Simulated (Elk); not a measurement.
Here is an Elk 11.2.3 (patched build) calculation.

elk.in

```
tasks
  0

xctype
  20

rgkmax
  8.0

gmaxvr
  14.0

lmaxapw
  10

lmaxo
  10

nrmtscf
  1.5

nempty
  8

epspot
  1e-06

epsengy
  1e-05

maxscl
  120

stype
  3

swidth
  0.001837466

tforce
  .true.

sppath
  './'

avec
  5.21127180684 0.00000000000 0.00000000000
  0.00000000000 5.21127180684 0.00000000000
  0.00000000000 0.00000000000 7.36943377313

atoms
  2
  'Ru.in'
  1
  0.0000000000 0.0000000000 0.0000000000   0.000 0.000 0.000
  'Ir.in'
  1
  0.5000000000 0.5000000000 0.5000000000   0.000 0.000 0.000

ngridk
  10 10 7
```

Contents of Ru.in:

```
 'Ru'                                       : spsymb
 'ruthenium'                                : spname
  -44.0000                                  : spzn
   184239.3393                              : spmass
  0.301511E-06    2.2700    45.0592    600    : rminsp, rmt, rmaxsp, nrmt
  15                                        : nstsp
   1   0   1   2.00000  T                   : nsp, lsp, ksp, occsp, spcore
   2   0   1   2.00000  T
   2   1   1   2.00000  T
   2   1   2   4.00000  T
   3   0   1   2.00000  T
   3   1   1   2.00000  T
   3   1   2   4.00000  T
   3   2   2   4.00000  T
   3   2   3   6.00000  T
   4   0   1   2.00000  F
   4   1   1   2.00000  F
   4   1   2   4.00000  F
   4   2   2   4.00000  F
   4   2   3   3.00000  F
   5   0   1   1.00000  F
   1                                        : apword
    0.1500   0  F                           : apwe0, apwdm, apwve
   0                                        : nlx
   6                                        : nlorb
   0   2                                    : lorbl, lorbord
    0.1500   0  F                           : lorbe0, lorbdm, lorbve
    0.1500   1  F
   1   2                                    : lorbl, lorbord
    0.1500   0  F                           : lorbe0, lorbdm, lorbve
    0.1500   1  F
   2   2                                    : lorbl, lorbord
    0.1500   0  F                           : lorbe0, lorbdm, lorbve
    0.1500   1  F
   0   2                                    : lorbl, lorbord
    0.1500   0  F                           : lorbe0, lorbdm, lorbve
   -2.8048   0  T
   1   2                                    : lorbl, lorbord
    0.1500   0  F                           : lorbe0, lorbdm, lorbve
   -1.6670   0  T
   2   2                                    : lorbl, lorbord
    0.1500   0  F                           : lorbe0, lorbdm, lorbve
   -0.1922   0  T
```

File Ir.in:

```
 'Ir'                                       : spsymb
 'iridium'                                  : spname
  -77.0000                                  : spzn
   350390.1562                              : spmass
  0.227921E-06    2.4400    45.0507    700    : rminsp, rmt, rmaxsp, nrmt
  22                                        : nstsp
   1   0   1   2.00000  T                   : nsp, lsp, ksp, occsp, spcore
   2   0   1   2.00000  T
   2   1   1   2.00000  T
   2   1   2   4.00000  T
   3   0   1   2.00000  T
   3   1   1   2.00000  T
   3   1   2   4.00000  T
   3   2   2   4.00000  T
   3   2   3   6.00000  T
   4   0   1   2.00000  T
   4   1   1   2.00000  T
   4   1   2   4.00000  T
   4   2   2   4.00000  T
   4   2   3   6.00000  T
   4   3   3   6.00000  F
   4   3   4   8.00000  F
   5   0   1   2.00000  T
   5   1   1   2.00000  F
   5   1   2   4.00000  F
   5   2   2   4.00000  F
   5   2   3   3.00000  F
   6   0   1   2.00000  F
   1                                        : apword
    0.1500   0  F                           : apwe0, apwdm, apwve
   0                                        : nlx
   7                                        : nlorb
   0   2                                    : lorbl, lorbord
    0.1500   0  F                           : lorbe0, lorbdm, lorbve
    0.1500   1  F
   1   2                                    : lorbl, lorbord
    0.1500   0  F                           : lorbe0, lorbdm, lorbve
    0.1500   1  F
   2   2                                    : lorbl, lorbord
    0.1500   0  F                           : lorbe0, lorbdm, lorbve
    0.1500   1  F
   3   2                                    : lorbl, lorbord
    0.1500   0  F                           : lorbe0, lorbdm, lorbve
    0.1500   1  F
   3   2                                    : lorbl, lorbord
    0.1500   0  F                           : lorbe0, lorbdm, lorbve
   -2.2294   0  T
   1   2                                    : lorbl, lorbord
    0.1500   0  F                           : lorbe0, lorbdm, lorbve
   -1.8716   0  T
   2   2                                    : lorbl, lorbord
    0.1500   0  F                           : lorbe0, lorbdm, lorbve
   -0.2478   0  T
```

Potentials or basis: APW+lo.

Run with:

```sh
$ OMP_NUM_THREADS=2 elk
```

(1) Predict the density of states at the Fermi level.

(2) Predict the band gap on the k mesh.

Answers

(1) 1.88 states/eV per cell.

(2) none (metal or under the smearing width).

Caveat: some core charge leaks from the spheres.

The PBE single point behind this (2 atoms in its input) needed 1.7 min of wall time on 2 threads of Arm Neoverse V1. The host was shared, so the time is rough.
